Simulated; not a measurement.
C₂H₆FNSn, SMILES [F][SnH]1[CH2]N[CH2]1: vertical energies of changing the electron count, run with the program's Python interface.

`run_ip.py`
```python
"""Removing and adding an electron on C2H6FNSn at fixed geometry."""

import dft as az
from ase import Atoms

BASIS = "def2-SVPD"
LEVEL = "mp2"


def single_point(molecule, charge=0, unpaired=0):
    calc = molecule.calculation().basis(gaussian=BASIS).correlation(LEVEL)
    if charge:
        calc = calc.charge(charge)
    if unpaired:
        calc = calc.spin("collinear", total=unpaired)
    return calc.run(threads=1, backend="cpu").report["free_energy_ev"]

atoms = Atoms(["F", "Sn", "C", "N", "C", "H", "H", "H", "H", "H", "H"], positions=[
    (-2.8673, -0.1634, -0.0296),
    (-1.1964, 0.655, 0.4072),
    (0.2636, -0.8189, 0.7816),
    (1.1442, -0.7043, -0.4444),
    (0.2791, 0.3136, -1.1192),
    (-1.0638, 2.1702, 1.3056),
    (-0.1286, -1.8284, 0.8874),
    (0.9421, -0.5466, 1.6851),
    (2.0124, -0.2953, -0.1659),
    (-0.1828, -0.0776, -2.0048),
    (0.863, 1.2386, -1.2825),
])
mol = az.Crystal.molecule_from_ase(atoms)

# total-energy differences at one geometry
parent = single_point(mol, 0, 0)
cation = single_point(mol, 1, 1)
print(f"E(N)   = {parent:.5f} eV")
print(f"E(N-1) = {cation:.5f} eV  (1 unpaired)")
print(f"vertical ionisation energy {cation - parent:.3f} eV")
anion = single_point(mol, -1, 1)
print(f"E(N+1) = {anion:.5f} eV  (1 unpaired)")
print(f"vertical electron affinity {parent - anion:.3f} eV" + ("" if anion < parent else " (unbound in this basis)"))
print(f"fundamental gap IP - EA = {cation + anion - 2 * parent:.3f} eV")
```

What does it cost to change the electron count at this fixed geometry?

At this unrelaxed geometry removing an electron costs 9.12 eV and an added one is unbound in this basis (by 0.52 eV).

The output:

```console
$ python run_ip.py
E(N)   = -12163.66686 eV
E(N-1) = -12154.54399 eV  (1 unpaired)
vertical ionisation energy 9.123 eV
E(N+1) = -12163.14186 eV  (1 unpaired)
vertical electron affinity -0.525 eV (unbound in this basis)
fundamental gap IP - EA = 9.648 eV
```

Reading the output:
- Total energies depend on the basis set; only differences at equal settings carry meaning.
- The geometry is a force-field or estimated start, not a minimum of this method, and the basis set is short of its limit. All parts are taken at fixed geometry, without zero-point energy. At an unrelaxed start these energies can be a whole eV from those at the minimum, and a small affinity can change sign.
- def2 sets replace the cores of elements past krypton by effective core potentials.
- A negative electron affinity means that the anion is unbound here; its size hangs on the basis and tends to about zero as the basis grows, and so does its part in any gap built on it.
- The whole script took 46 s on 1 thread of Intel(R) Xeon(R) 6975P-C (Granite Rapids) (shared host), peak memory 0.66 GiB.

(Lines on the test bed's own set-up are left out of the output.)
